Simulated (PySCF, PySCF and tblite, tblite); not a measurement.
# C₅H₁₂Ge: a path driven as ring inversion, and NMR exchange

How fast is ring inversion in C₅H₁₂Ge (`C1C[CH2][GeH2][CH2]C1`), and when do the exchanging lines merge?

Programs: PySCF 2.14.0 with density-fitted response routines of our own, and tblite 0.8.0. All values are computed, except where a source is named. Atoms count from 0 throughout.

## Step 1: The molecule as given

18 atoms, charge 0, multiplicity 1; geometry from: force field or distance geometry start.

Bonds of the start (Å): C0–C1 1.54, C0–C5 1.54, C0–H6 1.11, C0–H7 1.11, C1–C2 1.55, C1–H8 1.10, C1–H9 1.11, C2–Ge3 1.93, C2–H10 1.11, C2–H11 1.11, C4–C5 1.54, C4–H14 1.10, C4–H15 1.11, C5–H16 1.11, C5–H17 1.11, Ge3–C4 1.95, Ge3–H12 1.53, Ge3–H13 1.56.

## Step 2: GFN2-xTB relaxation, start minimum

What the job is given:

```
{"job": {"xc": "GFN2-xTB", "basis": "xTB", "kind": "relax"}, "charge": 0, "multiplicity": 1}
C     -1.404100     0.317500     0.233600
C     -0.462300     1.461000    -0.187900
C      0.952200     1.294900     0.423000
Ge     1.704300    -0.396500    -0.130100
C      0.225400    -1.641200     0.130800
C     -1.067700    -1.026300    -0.431100
H     -1.424800     0.214900     1.337500
H     -2.434100     0.607400    -0.076900
H     -0.384100     1.508100    -1.285600
H     -0.884400     2.420200     0.180600
H      1.597200     2.119300     0.065800
H      0.883600     1.330300     1.530100
H      2.086400    -0.345600    -1.611100
H      2.918200    -0.789300     0.765500
H      0.448700    -2.579500    -0.405500
H      0.107500    -1.852400     1.219200
H     -1.893500    -1.735700    -0.240100
H     -0.977200    -0.901000    -1.529400
```

Launch:

```console
OMP_NUM_THREADS=1 python ens_run.py task.json out
```

This one command runs the whole study; its stages follow in the order run.

What it wrote:

```text
step      E/eV     max force
  0    -509.81188    0.917
  1    -509.87849    0.462
  2    -509.91442    0.306
  3    -509.92667    0.280
  4    -509.93693    0.186
  5    -509.94187    0.162
  6    -509.94803    0.284
  7    -509.95297    0.267
  8    -509.95607    0.134
  9    -509.95727    0.072
 10    -509.95786    0.054
 11    -509.95830    0.062
 12    -509.95869    0.046
 13    -509.95896    0.043
 14    -509.95915    0.037
 15    -509.95932    0.032
 16    -509.95948    0.031
 17    -509.95963    0.025
 18    -509.95975    0.029
 19    -509.95985    0.026
 20    -509.95995    0.022
 21    -509.96005    0.021
 22    -509.96013    0.026
 23    -509.96020    0.024
 24    -509.96027    0.019
 25    -509.96033    0.018
 26    -509.96039    0.023
 27    -509.96044    0.023
 28    -509.96046    0.013
 29    -509.96047    0.007
 30    -509.96048    0.009
 31    -509.96049    0.012
 32    -509.96050    0.011
 33    -509.96051    0.005
 34    -509.96051    0.004
 35    -509.96051    0.005
 36    -509.96051    0.006
 37    -509.96052    0.005
 38    -509.96052    0.004
 39    -509.96052    0.005
 40    -509.96053    0.007
 41    -509.96053    0.009
 42    -509.96053    0.006
 43    -509.96054    0.005
 44    -509.96054    0.005
 45    -509.96054    0.005
 46    -509.96055    0.005
 47    -509.96055    0.002
```

The energy fell by 0.149 eV, and the atoms moved 0.05 Å (root mean square).

## Step 3: Relaxed scan, ring torsion 3 driven

What the job is given:

```
{"job": {"xc": "GFN2-xTB", "basis": "xTB", "coordinate": [["t", [2, 3, 4, 5], 1.0]], "kind": "drive"}, "charge": 0, "multiplicity": 1}
C     -1.395408     0.317343     0.234425
C     -0.460417     1.454445    -0.177408
C      0.938035     1.323876     0.421281
Ge     1.717510    -0.407019    -0.120631
C      0.210063    -1.658228     0.122914
C     -1.064923    -1.021596    -0.424978
H     -1.365396     0.201392     1.321026
H     -2.416729     0.594232    -0.040685
H     -0.388558     1.475468    -1.268692
H     -0.900384     2.405590     0.138207
H      1.553764     2.168496     0.109883
H      0.870852     1.362333     1.510512
H      2.152813    -0.368941    -1.562888
H      2.936535    -0.784959     0.682339
H      0.385923    -2.615704    -0.368767
H      0.083095    -1.864768     1.187617
H     -1.904507    -1.707001    -0.272735
H     -0.961027    -0.868642    -1.503078
```

What it wrote:

```text
point  coordinate     E/eV
  0     29.400     -509.93229
  1     15.100     -509.87107
  2      0.500     -509.80841
  3    -14.300     -509.76797
  4    -29.000     -509.76150
  5    -43.600     -509.78119
```

The highest point is number 4, 3.9 kcal/mol above the first.

## Step 4: Relaxed scan, ring torsion 0 driven

What the job is given:

```
{"job": {"xc": "GFN2-xTB", "basis": "xTB", "coordinate": [["t", [5, 0, 1, 2], 1.0]], "kind": "drive"}, "charge": 0, "multiplicity": 1}
C     -1.282428     0.344267     0.442715
C     -0.462740     1.352772    -0.364293
C      0.983773     1.402906     0.129912
Ge     1.634576    -0.457796     0.363438
C      0.224960    -1.491818    -0.554720
C     -1.178540    -1.092132    -0.083365
H     -0.932369     0.373739     1.479235
H     -2.335745     0.634178     0.446197
H     -0.489690     1.077942    -1.420425
H     -0.909164     2.347019    -0.276914
H      1.603609     1.957864    -0.575200
H      1.023391     1.939176     1.078876
H      2.986213    -0.705472    -0.257156
H      1.781133    -0.834866     1.815749
H      0.330786    -1.266667    -1.618820
H      0.356686    -2.568873    -0.456181
H     -1.496684    -1.765871     0.715158
H     -1.880318    -1.223558    -0.911920
```

What it wrote:

```text
point  coordinate     E/eV
  0    -73.300     -509.74633
  1    -58.900     -509.77142
  2    -46.000     -509.81676
  3    -33.300     -509.81784
  4    -20.300     -509.79111
  5     -7.100     -509.76229
  6      6.300     -509.75312
  7     19.500     -509.76013
  8     32.700     -509.78453
  9     45.400     -509.78454
 10     58.500     -509.75971
 11     72.200     -509.91476
```

## Step 5: Nudged elastic band, leg 1

What the job is given:

```
{"job": {"xc": "GFN2-xTB", "basis": "xTB", "kind": "neb"}, "charge": 0, "multiplicity": 1}
C     -1.395408     0.317343     0.234425
C     -0.460417     1.454445    -0.177408
C      0.938035     1.323876     0.421281
Ge     1.717510    -0.407019    -0.120631
C      0.210063    -1.658228     0.122914
C     -1.064923    -1.021596    -0.424978
H     -1.365396     0.201392     1.321026
H     -2.416729     0.594232    -0.040685
H     -0.388558     1.475468    -1.268692
H     -0.900384     2.405590     0.138207
H      1.553764     2.168496     0.109883
H      0.870852     1.362333     1.510512
H      2.152813    -0.368941    -1.562888
H      2.936535    -0.784959     0.682339
H      0.385923    -2.615704    -0.368767
H      0.083095    -1.864768     1.187617
H     -1.904507    -1.707001    -0.272735
H     -0.961027    -0.868642    -1.503078
```

What it wrote:

```text
image   E - E0 / eV
  0       0.0000
  1       0.0270
  2       0.0920
  3       0.1618
  4       0.2004
  5       0.1929
  6       0.1713
```

The highest point is number 4, 4.6 kcal/mol above the first.

## Step 6: Saddle search, leg 1

What the job is given:

```
{"job": {"xc": "GFN2-xTB", "basis": "xTB", "kind": "saddle"}, "charge": 0, "multiplicity": 1}
C     -1.291844     0.316281     0.443621
C     -0.496104     1.408120    -0.273502
C      0.960753     1.436845     0.182967
Ge     1.679390    -0.410876     0.239570
C      0.222808    -1.627965    -0.344509
C     -1.195480    -1.035036    -0.263033
H     -0.927261     0.221606     1.470271
H     -2.346444     0.599533     0.488312
H     -0.543825     1.227751    -1.350114
H     -0.951161     2.384689    -0.087131
H      1.552216     2.056796    -0.490926
H      1.021067     1.894072     1.171909
H      2.882307    -0.577360    -0.656151
H      2.172255    -0.775571     1.618012
H      0.431986    -1.917434    -1.374812
H      0.277290    -2.546342     0.241543
H     -1.846824    -1.741701     0.255245
H     -1.601129    -0.913409    -1.271273
```

What it wrote:

```text
step      E/eV     max force
  0    -509.76019   0.0439
  1    -509.76002   0.0539
  2    -509.76022   0.0278
  3    -509.76022   0.0024
lowest wavenumbers (cm-1): -108.4 106.7 243.0 295.7 379.5 392.5
```

Point group C1; 1 imaginary mode, 108i cm⁻¹, carried by C4, H14, H15, C5. Steps downhill from it reached both ends.

## Step 7: Nudged elastic band, leg 2

What the job is given:

```
{"job": {"xc": "GFN2-xTB", "basis": "xTB", "kind": "neb"}, "charge": 0, "multiplicity": 1}
C     -1.282428     0.344267     0.442715
C     -0.462740     1.352772    -0.364293
C      0.983773     1.402906     0.129912
Ge     1.634576    -0.457796     0.363438
C      0.224960    -1.491818    -0.554720
C     -1.178540    -1.092132    -0.083365
H     -0.932369     0.373739     1.479235
H     -2.335745     0.634178     0.446197
H     -0.489690     1.077942    -1.420425
H     -0.909164     2.347019    -0.276914
H      1.603609     1.957864    -0.575200
H      1.023391     1.939176     1.078876
H      2.986213    -0.705472    -0.257156
H      1.781133    -0.834866     1.815749
H      0.330786    -1.266667    -1.618820
H      0.356686    -2.568873    -0.456181
H     -1.496684    -1.765871     0.715158
H     -1.880318    -1.223558    -0.911920
```

What it wrote:

```text
image   E - E0 / eV
  0       0.0000
  1       0.0144
  2       0.0495
  3       0.0370
  4       0.0005
  5      -0.0244
  6      -0.0336
```

The highest point is number 2, 1.1 kcal/mol above the first.

## Step 8: Saddle search, leg 2

What the job is given:

```
{"job": {"xc": "GFN2-xTB", "basis": "xTB", "kind": "saddle"}, "charge": 0, "multiplicity": 1}
C     -1.362415     0.388450     0.320130
C     -0.407369     1.356073    -0.381340
C      0.996757     1.358041     0.222663
Ge     1.659566    -0.508996     0.290098
C      0.201277    -1.438726    -0.651061
C     -1.091728    -1.117177     0.097164
H     -1.327705     0.604885     1.390711
H     -2.376804     0.612373    -0.018301
H     -0.350949     1.109999    -1.443165
H     -0.829220     2.363114    -0.308402
H      1.650556     1.986163    -0.384063
H      0.969998     1.797048     1.220351
H      3.025182    -0.712453    -0.315298
H      1.742581    -1.020835     1.704807
H      0.142433    -1.085274    -1.681397
H      0.332947    -2.519619    -0.695692
H     -1.041673    -1.609925     1.071856
H     -1.933434    -1.563143    -0.439062
```

What it wrote:

```text
step      E/eV     max force
  0    -509.73981   0.0383
  1    -509.74705   0.0490
  2    -509.75106   0.0903
  3    -509.74926   0.0218
  4    -509.75156   0.0268
  5    -509.75333   0.0257
  6    -509.75371   0.0032
lowest wavenumbers (cm-1): -101.2 144.0 248.9 290.2 366.0 407.7
```

Point group C1; 1 imaginary mode, 101i cm⁻¹, carried by C0, C5, C2, H6. Steps downhill from it reached both ends.

## Step 9: Nudged elastic band, leg 3

What the job is given:

```
{"job": {"xc": "GFN2-xTB", "basis": "xTB", "kind": "neb"}, "charge": 0, "multiplicity": 1}
C     -1.458382     0.444960    -0.038358
C     -0.303790     1.399872    -0.361538
C      0.913088     1.209095     0.540571
Ge     1.723037    -0.525154     0.032285
C      0.104580    -1.519845    -0.527564
C     -1.047029    -0.987000     0.321525
H     -2.033168     0.848856     0.799205
H     -2.124698     0.418775    -0.904625
H      0.008379     1.251660    -1.400069
H     -0.675456     2.425571    -0.285711
H      1.605928     2.039556     0.405931
H      0.609514     1.210243     1.587857
H      2.735394    -0.379376    -1.076513
H      2.438001    -1.197017     1.178293
H     -0.105888    -1.366365    -1.586380
H      0.210738    -2.593601    -0.373700
H     -0.747607    -1.023625     1.373639
H     -1.924147    -1.632086     0.218937
```

What it wrote:

```text
image   E - E0 / eV
  0       0.0000
  1       0.0557
  2       0.0617
  3       0.0404
  4       0.0771
  5      -0.0294
  6      -0.1377
```

The highest point is number 4, 1.8 kcal/mol above the first.

## Step 10: Saddle search, leg 3

What the job is given:

```
{"job": {"xc": "GFN2-xTB", "basis": "xTB", "kind": "saddle"}, "charge": 0, "multiplicity": 1}
C     -1.175092     0.455198    -0.544872
C     -0.419737     1.506057     0.268504
C      1.090648     1.242956     0.393529
Ge     1.613525    -0.575228    -0.201982
C      0.011996    -1.733334    -0.028540
C     -1.245356    -0.887015     0.185768
H     -2.185470     0.823229    -0.735261
H     -0.685395     0.315738    -1.514173
H     -0.579642     2.486325    -0.186399
H     -0.866228     1.542718     1.265376
H      1.646249     1.974976    -0.193656
H      1.404569     1.385411     1.428249
H      2.056176    -0.534991    -1.644529
H      2.807384    -1.091060     0.561075
H     -0.093709    -2.321327    -0.941592
H      0.124812    -2.444770     0.789414
H     -1.385886    -0.694674     1.252297
H     -2.118844    -1.450209    -0.153208
```

What it wrote:

```text
step      E/eV     max force
  0    -509.74579   0.0419
  1    -509.75253   0.0819
  2    -509.74880   0.0207
  3    -509.75186   0.0368
  4    -509.75510   0.0411
  5    -509.75735   0.0575
  6    -509.75925   0.0158
  7    -509.75999   0.0551
  8    -509.75985   0.0055
  9    -509.76019   0.0185
 10    -509.76022   0.0010
lowest wavenumbers (cm-1): -108.2 106.5 242.9 295.6 379.4 392.8
```

Point group C1; 1 imaginary mode, 108i cm⁻¹, carried by C2, H11, H10, C1. It was not shown to link both ends.

## Step 11: Saddle search, leg 3

What the job is given:

```
{"job": {"xc": "GFN2-xTB", "basis": "xTB", "kind": "saddle"}, "charge": 0, "multiplicity": 1}
C     -1.369492     0.422990    -0.336329
C     -0.317112     1.538275    -0.140216
C      0.952462     1.126567     0.605841
Ge     1.695327    -0.529758    -0.168673
C      0.076752    -1.667030    -0.268086
C     -1.090291    -0.908760     0.360443
H     -2.337264     0.790386     0.013566
H     -1.474191     0.217117    -1.404339
H     -0.026015     1.916285    -1.123622
H     -0.777003     2.374726     0.394960
H      1.660330     1.955151     0.578086
H      0.725039     0.946134     1.658252
H      2.321707    -0.295162    -1.519299
H      2.789730    -1.109927     0.691548
H     -0.160253    -1.903479    -1.305856
H      0.220665    -2.614265     0.252172
H     -0.895760    -0.737781     1.421054
H     -1.994633    -1.521469     0.290499
```

What it wrote:

```text
step      E/eV     max force
  0    -509.75312   0.0275
  1    -509.75371   0.0079
  2    -509.75372   0.0000
lowest wavenumbers (cm-1): -101.8 143.1 248.8 290.1 365.8 407.2
```

Point group C1; 1 imaginary mode, 102i cm⁻¹, carried by C0, C1, C4, H7. It was not shown to link both ends.

## Step 12: Shieldings, start: PBE0/pcSseg-1

What the job is given:

```
{"job": {"kind": "nmr", "xc": "PBE0", "basis": "pcSseg-1", "pop": false}, "charge": 0, "multiplicity": 1}
C     -1.395408     0.317343     0.234425
C     -0.460417     1.454445    -0.177408
C      0.938035     1.323876     0.421281
Ge     1.717510    -0.407019    -0.120631
C      0.210063    -1.658228     0.122914
C     -1.064923    -1.021596    -0.424978
H     -1.365396     0.201392     1.321026
H     -2.416729     0.594232    -0.040685
H     -0.388558     1.475468    -1.268692
H     -0.900384     2.405590     0.138207
H      1.553764     2.168496     0.109883
H      0.870852     1.362333     1.510512
H      2.152813    -0.368941    -1.562888
H      2.936535    -0.784959     0.682339
H      0.385923    -2.615704    -0.368767
H      0.083095    -1.864768     1.187617
H     -1.904507    -1.707001    -0.272735
H     -0.961027    -0.868642    -1.503078
```

What it wrote:

```text
coarse grid: 62984 points
cycle   1  E = -2273.9255966902  dE = -1.808e-01  |g| = 9.233e-01  |ddm| = 3.734e+00
cycle   2  E = -2273.8793122568  dE =  4.628e-02  |g| = 9.838e-01  |ddm| = 1.069e+00
cycle   3  E = -2274.0076973128  dE = -1.284e-01  |g| = 1.030e-01  |ddm| = 6.980e-01
cycle   4  E = -2274.0099695829  dE = -2.272e-03  |g| = 3.601e-02  |ddm| = 1.143e-01
cycle   5  E = -2274.0102318425  dE = -2.623e-04  |g| = 5.413e-03  |ddm| = 3.211e-02
cycle   6  E = -2274.0102375474  dE = -5.705e-06  |g| = 7.024e-04  |ddm| = 6.142e-03
final grid: 133544 points
cycle   7  E = -2274.0102584169  dE = -1.324e-07  |g| = 5.394e-04  |ddm| = 2.618e-03
cycle   8  E = -2274.0102584355  dE = -1.857e-08  |g| = 5.321e-04  |ddm| = 1.164e-03
cycle   9  E = -2274.0102584853  dE = -4.980e-08  |g| = 7.477e-05  |ddm| = 5.048e-04
cycle  10  E = -2274.0102584860  dE = -6.680e-10  |g| = 7.108e-06  |ddm| = 6.115e-05
converged SCF energy = -2274.0102584860

GIAO shielding tensors (ppm)
atom      isotropic    diamagn.    paramagn.     s11        s22        s33       span
  0 C      152.741     247.160     -94.418    146.521    154.047    157.657     11.136
  1 C      155.815     246.533     -90.718    147.982    155.701    163.763     15.781
  2 C      172.681     248.802     -76.121    158.926    174.119    184.998     26.071
  3 Ge    1494.895    2754.305   -1259.409   1434.383   1486.630   1563.672    129.289
  4 C      172.685     248.798     -76.113    158.934    174.120    185.003     26.069
  5 C      155.813     246.533     -90.720    147.986    155.695    163.757     15.771
  6 H       30.675      31.302      -0.627     27.698     28.775     35.553      7.854
  7 H       29.857      30.183      -0.326     24.385     28.193     36.994     12.609
  8 H       30.301      30.988      -0.687     27.127     28.278     35.497      8.370
  9 H       29.507      29.638      -0.131     23.624     27.885     37.014     13.390
 10 H       30.514      29.575       0.939     25.135     27.798     38.608     13.472
 11 H       30.777      30.537       0.240     26.668     28.448     37.216     10.547
 12 H       27.916      29.282      -1.366     22.191     22.223     39.335     17.144
 13 H       27.828      28.805      -0.977     21.513     21.809     40.162     18.649
 14 H       30.514      29.575       0.939     25.135     27.799     38.609     13.473
 15 H       30.778      30.537       0.241     26.668     28.449     37.216     10.548
 16 H       29.507      29.638      -0.131     23.624     27.885     37.013     13.390
 17 H       30.300      30.987      -0.687     27.126     28.278     35.497      8.371
```

Run time: 19 s. Hardware: 1 thread of Intel Xeon Platinum 8488C, shared host; peak memory 0.79 GiB.

In short: HOMO -7.59 eV, LUMO 1.29 eV; dipole 0.71 D.

## Step 13: Shieldings, saddle of leg 2: PBE0/pcSseg-1

What the job is given:

```
{"job": {"kind": "nmr", "xc": "PBE0", "basis": "pcSseg-1", "pop": false}, "charge": 0, "multiplicity": 1}
C     -1.387276     0.415396     0.270200
C     -0.380957     1.354671    -0.394661
C      0.976775     1.343851     0.303744
Ge     1.691963    -0.502811     0.243016
C      0.187690    -1.467839    -0.591708
C     -1.117964    -1.098689     0.112321
H     -1.415801     0.663441     1.334153
H     -2.376851     0.638804    -0.135229
H     -0.260079     1.085413    -1.445870
H     -0.792105     2.368348    -0.367163
H      1.648307     2.050138    -0.185529
H      0.857345     1.677516     1.335235
H      2.962400    -0.629950    -0.559620
H      2.008424    -1.042816     1.613817
H      0.137089    -1.193381    -1.646901
H      0.314757    -2.550150    -0.556033
H     -1.105932    -1.556455     1.104540
H     -1.947783    -1.555488    -0.434311
```

What it wrote:

```text
coarse grid: 62984 points
cycle   1  E = -2273.9184221877  dE = -1.909e-01  |g| = 9.232e-01  |ddm| = 3.761e+00
cycle   2  E = -2273.8719867596  dE =  4.644e-02  |g| = 9.842e-01  |ddm| = 1.069e+00
cycle   3  E = -2274.0000351927  dE = -1.280e-01  |g| = 1.042e-01  |ddm| = 7.016e-01
cycle   4  E = -2274.0023591045  dE = -2.324e-03  |g| = 3.654e-02  |ddm| = 1.161e-01
cycle   5  E = -2274.0026282596  dE = -2.692e-04  |g| = 5.454e-03  |ddm| = 3.259e-02
cycle   6  E = -2274.0026341188  dE = -5.859e-06  |g| = 6.135e-04  |ddm| = 6.081e-03
final grid: 133544 points
cycle   7  E = -2274.0026689503  dE = -1.061e-07  |g| = 4.265e-04  |ddm| = 2.150e-03
cycle   8  E = -2274.0026689586  dE = -8.376e-09  |g| = 4.637e-04  |ddm| = 9.367e-04
cycle   9  E = -2274.0026689930  dE = -3.432e-08  |g| = 6.018e-05  |ddm| = 3.891e-04
cycle  10  E = -2274.0026689935  dE = -5.252e-10  |g| = 5.381e-06  |ddm| = 5.451e-05
converged SCF energy = -2274.0026689935

GIAO shielding tensors (ppm)
atom      isotropic    diamagn.    paramagn.     s11        s22        s33       span
  0 C      160.701     246.297     -85.596    153.150    159.710    169.243     16.093
  1 C      164.945     246.851     -81.907    161.076    164.991    168.767      7.691
  2 C      176.041     248.949     -72.909    162.942    173.463    191.718     28.776
  3 Ge    1494.087    2754.319   -1260.231   1451.325   1454.465   1576.472    125.148
  4 C      182.572     249.082     -66.510    174.924    182.133    190.659     15.735
  5 C      165.680     244.940     -79.261    153.712    169.927    173.399     19.687
  6 H       30.455      30.870      -0.415     26.118     28.819     36.427     10.308
  7 H       29.837      30.058      -0.220     23.792     28.413     37.307     13.515
  8 H       30.235      31.414      -1.179     27.077     28.093     35.534      8.457
  9 H       29.963      29.676       0.287     23.868     28.058     37.963     14.095
 10 H       30.487      29.706       0.781     24.814     27.853     38.792     13.978
 11 H       30.981      30.416       0.566     26.129     28.537     38.278     12.149
 12 H       27.786      28.967      -1.181     21.400     21.757     40.201     18.801
 13 H       27.934      29.208      -1.274     21.734     22.247     39.820     18.086
 14 H       30.724      30.885      -0.161     26.922     27.455     37.794     10.873
 15 H       30.869      29.555       1.315     25.386     28.069     39.152     13.766
 16 H       30.045      30.283      -0.238     25.333     28.360     36.442     11.109
 17 H       29.568      29.414       0.154     23.121     28.177     37.406     14.285
```

Run time: 19 s. Hardware: 1 thread of Intel Xeon Platinum 8488C, shared host; peak memory 0.8 GiB.

In short: HOMO -7.65 eV, LUMO 1.09 eV; dipole 0.70 D.

[end of part 1 of 2]
